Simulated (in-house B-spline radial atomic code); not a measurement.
# Lr⁶⁴⁺: excited configurations in jj coupling

Wanted: excitation energies of Lr⁶⁴⁺ as differences of total energies (ΔSCF).

The numbers are computed with in-house B-spline radial atomic code version 1 (Dirac-Hartree-Fock, average of configuration, Fermi nucleus, basis-set limit), except any that are marked as measured or tabulated.

### Step 1. Starting point

- element: lawrencium (Z = 103)
- charge: +64
- electrons: 39
- configuration: 1s2 2s2 2p6 3s2 3p6 3d10 4s2 4p6 4d-3
- Hamiltonian: Dirac-Coulomb
- nucleus: Fermi, rms radius 5.947 fm

In configurations, a minus sign after the shell means j = l − 1/2 and a plus sign j = l + 1/2; the count of electrons follows.

The run's settings:

```ini
Z = 103
electrons = 39.0
configuration = 1s2 2s2 2p6 3s2 3p6 3d10 4s2 4p6 4d-3
hamiltonian = dirac
method = hf
spin_polarised = False
nucleus = fermi
rms_radius = 5.946506266393366
mass_number = 266
atomic_mass = 266.119874
speed_of_light = 137.035999084
```

From the earlier run of the reference: total energy -34266.570109 hartree. Levels, eight at most:

```csv
orbital,occupation,energy (eV),<r> (bohr)
3p1/2,2,-11314.4,0.1135
3p3/2,4,-9626.14,0.1333
3d3/2,4,-8979.85,0.1142
3d5/2,6,-8654.21,0.1199
4s1/2,2,-5511.56,0.2464
4p1/2,2,-5315.88,0.2412
4p3/2,4,-4730.88,0.2703
4d3/2,3,-4455.20,0.2568
```

### Step 2. 1s2 2s2 2p6 3s2 3p6 3d10 4s2 4p-1 4p+4 4d-3 7f-1

The settings differ from step 1 so:

```diff
@@ -2,3 +2,3 @@
 electrons = 39.0
-configuration = 1s2 2s2 2p6 3s2 3p6 3d10 4s2 4p6 4d-3
+configuration = 1s2 2s2 2p6 3s2 3p6 3d10 4s2 4p-1 4p+4 4d-3 7f-1
 hamiltonian = dirac
```

The program writes no log. Results of the run, from its result record (rounded, main fields):

```text
status: converged
iterations: 8
energy [hartree]: {"total": -34116.9350669, "kinetic": 45869.5979514, "nuclear": -85370.8634885, "coulomb": 5792.80804543, "exact_exchange": -408.477575254}
breit [hartree]: {"gaunt": 60.95438, "retardation": -6.136529, "frequency_dependence": -1.750936}
qed [hartree]: {"self_energy": 56.48321, "uehling": -17.06675, "wichmann_kroll": 1.017417}
recoil [hartree]: 0.04001933
total_with_corrections [hartree]: -34023.3942613
orbitals [hartree, bohr; first row names the columns]:
  - ["name", "occ", "eps", "<r>"]
  - ["1s1/2", 2.0, -5813.2331, 0.011431]
  - ["2s1/2", 2.0, -1260.3914, 0.046979]
  - ["2p1/2", 2.0, -1224.7697, 0.037358]
  - ["2p3/2", 4.0, -972.95435, 0.049114]
  - ["3s1/2", 2.0, -434.73217, 0.12171]
  - ["3p1/2", 2.0, -418.65938, 0.11355]
  - ["3p3/2", 4.0, -356.65971, 0.1331]
  - ["3d3/2", 4.0, -332.9908, 0.11409]
  - ["3d5/2", 6.0, -321.01511, 0.11976]
  - ["4s1/2", 2.0, -204.46417, 0.2458]
  - ["4p1/2", 1.0, -197.71525, 0.24028]
  - ["4p3/2", 4.0, -175.85518, 0.26928]
  - ["4d3/2", 3.0, -165.59513, 0.25582]
  - ["7f5/2", 1.0, -45.6735, 0.97424]
sum_r [bohr^k]: {"-1": 829.2317, "1": 6.116542, "2": 2.1591}
energy_minus_base [hartree]: 149.635042
energy_minus_base_with_corrections [hartree]: 149.183716
```

Run time: 0.63 s. Hardware: 1 thread, shared host.

energy_minus_base is the energy less that of the reference run.

### Step 3. 1s2 2s2 2p6 3s2 3p6 3d10 4s2 4p-2 4p+3 4d-4

The settings differ from step 2 so:

```diff
@@ -2,3 +2,3 @@
 electrons = 39.0
-configuration = 1s2 2s2 2p6 3s2 3p6 3d10 4s2 4p-1 4p+4 4d-3 7f-1
+configuration = 1s2 2s2 2p6 3s2 3p6 3d10 4s2 4p-2 4p+3 4d-4
 hamiltonian = dirac
```

From the record:

```text
status: converged
iterations: 8
energy [hartree]: {"total": -34256.3387193, "kinetic": 46080.3342343, "nuclear": -85836.6935727, "coulomb": 5916.19866415, "exact_exchange": -416.178045052}
breit [hartree]: {"gaunt": 61.34317, "retardation": -6.164389, "frequency_dependence": -1.70736}
qed [hartree]: {"self_energy": 56.48974, "uehling": -17.08627, "wichmann_kroll": 1.018814}
recoil [hartree]: 0.03975198
total_with_corrections [hartree]: -34162.4052592
orbitals [hartree, bohr; first row names the columns]:
  - ["name", "occ", "eps", "<r>"]
  - ["1s1/2", 2.0, -5808.9802, 0.011431]
  - ["2s1/2", 2.0, -1256.6169, 0.046989]
  - ["2p1/2", 2.0, -1221.123, 0.037361]
  - ["2p3/2", 4.0, -969.13922, 0.049133]
  - ["3s1/2", 2.0, -431.55972, 0.12184]
  - ["3p1/2", 2.0, -415.63549, 0.11353]
  - ["3p3/2", 4.0, -353.50877, 0.13342]
  - ["3d3/2", 4.0, -329.90616, 0.11411]
  - ["3d5/2", 6.0, -317.81314, 0.11995]
  - ["4s1/2", 2.0, -202.26452, 0.24646]
  - ["4p1/2", 2.0, -195.48012, 0.24123]
  - ["4p3/2", 3.0, -173.7918, 0.27022]
  - ["4d3/2", 4.0, -163.6319, 0.25708]
sum_r [bohr^k]: {"-1": 833.7546, "1": 5.382983, "2": 1.151284}
energy_minus_base [hartree]: 10.2313895
energy_minus_base_with_corrections [hartree]: 10.1727181
```

It took 0.45 s on 1 thread, shared host.

### Step 4. Run with 1s2 2s2 2p6 3s2 3p6 3d-3 3d+6 4s2 4p6 4d-1 4d+2 7f+1

The settings differ from step 3 so:

```diff
@@ -2,3 +2,3 @@
 electrons = 39.0
-configuration = 1s2 2s2 2p6 3s2 3p6 3d10 4s2 4p-2 4p+3 4d-4
+configuration = 1s2 2s2 2p6 3s2 3p6 3d-3 3d+6 4s2 4p6 4d-1 4d+2 7f+1
 hamiltonian = dirac
```

From the record:

```text
status: converged
iterations: 8
energy [hartree]: {"total": -33974.5382843, "kinetic": 45770.0951879, "nuclear": -85032.9437044, "coulomb": 5687.96691337, "exact_exchange": -399.656681277}
breit [hartree]: {"gaunt": 60.65675, "retardation": -6.119476, "frequency_dependence": -1.748887}
qed [hartree]: {"self_energy": 56.59956, "uehling": -17.098, "wichmann_kroll": 1.019557}
recoil [hartree]: 0.0398307
total_with_corrections [hartree]: -33881.1889404
orbitals [hartree, bohr; first row names the columns]:
  - ["name", "occ", "eps", "<r>"]
  - ["1s1/2", 2.0, -5817.0325, 0.011431]
  - ["2s1/2", 2.0, -1264.561, 0.046966]
  - ["2p1/2", 2.0, -1228.7628, 0.03733]
  - ["2p3/2", 4.0, -977.27884, 0.049094]
  - ["3s1/2", 2.0, -437.26978, 0.12143]
  - ["3p1/2", 2.0, -421.05248, 0.11313]
  - ["3p3/2", 4.0, -359.05838, 0.13271]
  - ["3d3/2", 3.0, -335.63685, 0.1136]
  - ["3d5/2", 6.0, -323.98052, 0.11921]
  - ["4s1/2", 2.0, -205.6747, 0.24485]
  - ["4p1/2", 2.0, -197.98238, 0.23948]
  - ["4p3/2", 4.0, -176.96994, 0.26806]
  - ["4d3/2", 1.0, -166.61314, 0.25459]
  - ["4d5/2", 2.0, -162.67947, 0.26195]
  - ["7f7/2", 1.0, -45.562219, 0.97726]
sum_r [bohr^k]: {"-1": 825.9515, "1": 6.240504, "2": 2.214958}
energy_minus_base [hartree]: 292.031824
energy_minus_base_with_corrections [hartree]: 291.389037
```

Run time: 0.7 s. Hardware: 1 thread, shared host.

### Step 5. 1s2 2s2 2p6 3s2 3p6 3d10 4s2 4p-1 4p+4 4d+3 6s1

The settings differ from step 4 so:

```diff
@@ -2,3 +2,3 @@
 electrons = 39.0
-configuration = 1s2 2s2 2p6 3s2 3p6 3d-3 3d+6 4s2 4p6 4d-1 4d+2 7f+1
+configuration = 1s2 2s2 2p6 3s2 3p6 3d10 4s2 4p-1 4p+4 4d+3 6s1
 hamiltonian = dirac
```

From the record:

```text
status: converged
iterations: 8
energy [hartree]: {"total": -34136.3776567, "kinetic": 45882.275425, "nuclear": -85412.7190625, "coulomb": 5802.01938696, "exact_exchange": -407.953406178}
breit [hartree]: {"gaunt": 60.84165, "retardation": -6.145677, "frequency_dependence": -1.759485}
qed [hartree]: {"self_energy": 56.57827, "uehling": -17.0891, "wichmann_kroll": 1.018642}
recoil [hartree]: 0.04001424
total_with_corrections [hartree]: -34042.8933506
orbitals [hartree, bohr; first row names the columns]:
  - ["name", "occ", "eps", "<r>"]
  - ["1s1/2", 2.0, -5813.0537, 0.011431]
  - ["2s1/2", 2.0, -1260.2242, 0.046976]
  - ["2p1/2", 2.0, -1224.3544, 0.03735]
  - ["2p3/2", 4.0, -972.93527, 0.049115]
  - ["3s1/2", 2.0, -434.47416, 0.12169]
  - ["3p1/2", 2.0, -418.29137, 0.11353]
  - ["3p3/2", 4.0, -356.42609, 0.13313]
  - ["3d3/2", 4.0, -332.36055, 0.11413]
  - ["3d5/2", 6.0, -320.95092, 0.11971]
  - ["4s1/2", 2.0, -204.13257, 0.24571]
  - ["4p1/2", 1.0, -196.52936, 0.24025]
  - ["4p3/2", 4.0, -175.87331, 0.26907]
  - ["4d5/2", 3.0, -161.45423, 0.26321]
  - ["6s1/2", 1.0, -76.272374, 0.64082]
sum_r [bohr^k]: {"-1": 829.6386, "1": 5.804094, "2": 1.556162}
energy_minus_base [hartree]: 130.192452
energy_minus_base_with_corrections [hartree]: 129.684627
```

It took 0.55 s on 1 thread, shared host.

### Step 6. 1s2 2s2 2p6 3s2 3p6 3d10 4s2 4p6 4d+2 8s1

The settings differ from step 5 so:

```diff
@@ -2,3 +2,3 @@
 electrons = 39.0
-configuration = 1s2 2s2 2p6 3s2 3p6 3d10 4s2 4p-1 4p+4 4d+3 6s1
+configuration = 1s2 2s2 2p6 3s2 3p6 3d10 4s2 4p6 4d+2 8s1
 hamiltonian = dirac
```

From the record:

```text
status: converged
iterations: 8
energy [hartree]: {"total": -34134.9302797, "kinetic": 45944.0720914, "nuclear": -85452.588027, "coulomb": 5784.03858314, "exact_exchange": -410.452927114}
breit [hartree]: {"gaunt": 61.10671, "retardation": -6.158501, "frequency_dependence": -1.745796}
qed [hartree]: {"self_energy": 56.59404, "uehling": -17.09894, "wichmann_kroll": 1.019577}
recoil [hartree]: 0.03982413
total_with_corrections [hartree]: -34041.1733659
orbitals [hartree, bohr; first row names the columns]:
  - ["name", "occ", "eps", "<r>"]
  - ["1s1/2", 2.0, -5812.9453, 0.011431]
  - ["2s1/2", 2.0, -1260.6971, 0.046982]
  - ["2p1/2", 2.0, -1224.918, 0.037349]
  - ["2p3/2", 4.0, -973.39404, 0.049119]
  - ["3s1/2", 2.0, -435.04992, 0.1217]
  - ["3p1/2", 2.0, -419.03967, 0.11341]
  - ["3p3/2", 4.0, -356.98533, 0.13313]
  - ["3d3/2", 4.0, -333.00744, 0.11414]
  - ["3d5/2", 6.0, -321.48024, 0.11972]
  - ["4s1/2", 2.0, -204.93826, 0.24568]
  - ["4p1/2", 2.0, -197.01259, 0.2404]
  - ["4p3/2", 4.0, -176.39283, 0.26909]
  - ["4d5/2", 2.0, -162.06478, 0.26322]
  - ["8s1/2", 1.0, -40.013534, 1.2191]
sum_r [bohr^k]: {"-1": 830.0257, "1": 6.359686, "2": 2.740628}
energy_minus_base [hartree]: 131.639829
energy_minus_base_with_corrections [hartree]: 131.404611
```

It took 0.55 s on 1 thread, shared host.

### Step 7. Configuration 1s2 2s2 2p6 3s2 3p6 3d10 4s2 4p6 4d-2 4d+1

The settings differ from step 6 so:

```diff
@@ -2,3 +2,3 @@
 electrons = 39.0
-configuration = 1s2 2s2 2p6 3s2 3p6 3d10 4s2 4p6 4d+2 8s1
+configuration = 1s2 2s2 2p6 3s2 3p6 3d10 4s2 4p6 4d-2 4d+1
 hamiltonian = dirac
```

From the record:

```text
status: converged
iterations: 8
energy [hartree]: {"total": -34262.568488, "kinetic": 46080.0863941, "nuclear": -85833.2085963, "coulomb": 5904.25312258, "exact_exchange": -413.699408395}
breit [hartree]: {"gaunt": 61.33783, "retardation": -6.184595, "frequency_dependence": -1.740827}
qed [hartree]: {"self_energy": 56.54639, "uehling": -17.08693, "wichmann_kroll": 1.018905}
recoil [hartree]: 0.03983371
total_with_corrections [hartree]: -34168.6378921
orbitals [hartree, bohr; first row names the columns]:
  - ["name", "occ", "eps", "<r>"]
  - ["1s1/2", 2.0, -5809.1181, 0.011431]
  - ["2s1/2", 2.0, -1256.9784, 0.046989]
  - ["2p1/2", 2.0, -1221.289, 0.037359]
  - ["2p3/2", 4.0, -969.61644, 0.049129]
  - ["3s1/2", 2.0, -431.86727, 0.1218]
  - ["3p1/2", 2.0, -415.86314, 0.11351]
  - ["3p3/2", 4.0, -353.8593, 0.13327]
  - ["3d3/2", 4.0, -329.98562, 0.11425]
  - ["3d5/2", 6.0, -318.19944, 0.11989]
  - ["4s1/2", 2.0, -202.59491, 0.24642]
  - ["4p1/2", 2.0, -195.12831, 0.24118]
  - ["4p3/2", 4.0, -174.02538, 0.27017]
  - ["4d3/2", 2.0, -163.73683, 0.2568]
  - ["4d5/2", 1.0, -159.71921, 0.26451]
sum_r [bohr^k]: {"-1": 833.7208, "1": 5.402104, "2": 1.161882}
energy_minus_base [hartree]: 4.00162076
energy_minus_base_with_corrections [hartree]: 3.94008527
```

It took 0.51 s on 1 thread, shared host.

### Step 8. 1s2 2s2 2p6 3s2 3p6 3d10 4s2 4p6 4d+3

The settings differ from step 7 so:

```diff
@@ -2,3 +2,3 @@
 electrons = 39.0
-configuration = 1s2 2s2 2p6 3s2 3p6 3d10 4s2 4p6 4d-2 4d+1
+configuration = 1s2 2s2 2p6 3s2 3p6 3d10 4s2 4p6 4d+3
 hamiltonian = dirac
```

From the record:

```text
status: converged
iterations: 8
energy [hartree]: {"total": -34254.7302937, "kinetic": 46055.777181, "nuclear": -85793.5743925, "coulomb": 5897.56280924, "exact_exchange": -414.495891454}
breit [hartree]: {"gaunt": 61.22645, "retardation": -6.184333, "frequency_dependence": -1.747189}
qed [hartree]: {"self_energy": 56.56441, "uehling": -17.08755, "wichmann_kroll": 1.018939}
recoil [hartree]: 0.03982387
total_with_corrections [hartree]: -34160.8997481
orbitals [hartree, bohr; first row names the columns]:
  - ["name", "occ", "eps", "<r>"]
  - ["1s1/2", 2.0, -5809.5088, 0.011431]
  - ["2s1/2", 2.0, -1257.285, 0.046987]
  - ["2p1/2", 2.0, -1221.4598, 0.037352]
  - ["2p3/2", 4.0, -970.02772, 0.049128]
  - ["3s1/2", 2.0, -432.0534, 0.12178]
  - ["3p1/2", 2.0, -415.99581, 0.11349]
  - ["3p3/2", 4.0, -354.06809, 0.13327]
  - ["3d3/2", 4.0, -329.94842, 0.11427]
  - ["3d5/2", 6.0, -318.52439, 0.11985]
  - ["4s1/2", 2.0, -202.69198, 0.24636]
  - ["4p1/2", 2.0, -194.674, 0.24112]
  - ["4p3/2", 4.0, -174.3624, 0.26998]
  - ["4d5/2", 3.0, -159.85105, 0.26438]
sum_r [bohr^k]: {"-1": 833.336, "1": 5.415877, "2": 1.169856}
energy_minus_base [hartree]: 11.8398151
energy_minus_base_with_corrections [hartree]: 11.6782292
```

Wall time 0.46 s (1 thread, shared host).

### Step 9. All configurations in order

| net move | configuration | energy above the reference (eV) | with Breit, QED, recoil (eV) | largest <r> (bohr) |
| --- | --- | --- | --- | --- |
| 4d3/2 → 4d5/2 | 1s2 2s2 2p6 3s2 3p6 3d10 4s2 4p6 4d-2 4d+1 | 108.89 | 107.22 | 0.270 |
| 4p3/2 → 4d3/2 | 1s2 2s2 2p6 3s2 3p6 3d10 4s2 4p-2 4p+3 4d-4 | 278.41 | 276.81 | 0.270 |
| 3×4d3/2 → 3×4d5/2 | 1s2 2s2 2p6 3s2 3p6 3d10 4s2 4p6 4d+3 | 322.18 | 317.78 | 0.270 |
| 3×4d3/2, 4p1/2 → 3×4d5/2, 6s | 1s2 2s2 2p6 3s2 3p6 3d10 4s2 4p-1 4p+4 4d+3 6s1 | 3542.72 | 3528.90 | 0.641 |
| 3×4d3/2 → 2×4d5/2, 8s | 1s2 2s2 2p6 3s2 3p6 3d10 4s2 4p6 4d+2 8s1 | 3582.10 | 3575.70 | 1.22 |
| 4p1/2 → 7f5/2 | 1s2 2s2 2p6 3s2 3p6 3d10 4s2 4p-1 4p+4 4d-3 7f-1 | 4071.78 | 4059.50 | 0.974 |
| 3d3/2, 2×4d3/2 → 2×4d5/2, 7f7/2 | 1s2 2s2 2p6 3s2 3p6 3d-3 3d+6 4s2 4p6 4d-1 4d+2 7f+1 | 7946.59 | 7929.10 | 0.977 |

What this shows: The lowest of them is 4d3/2 → 4d5/2 at 108.89 eV and the highest 3d3/2, 2×4d3/2 → 2×4d5/2, 7f7/2 at 7946.59 eV. Koopmans' estimate of the ionisation threshold is 4455.20 eV; 1 configuration exceeds it by over 2 % and could autoionise. Two partly filled shells share a symmetry and can mix in the average, which may lower the energy, for: 3d3/2, 2×4d3/2 → 2×4d5/2, 7f7/2. These are averages over configurations, without correlation, not spectroscopic levels.
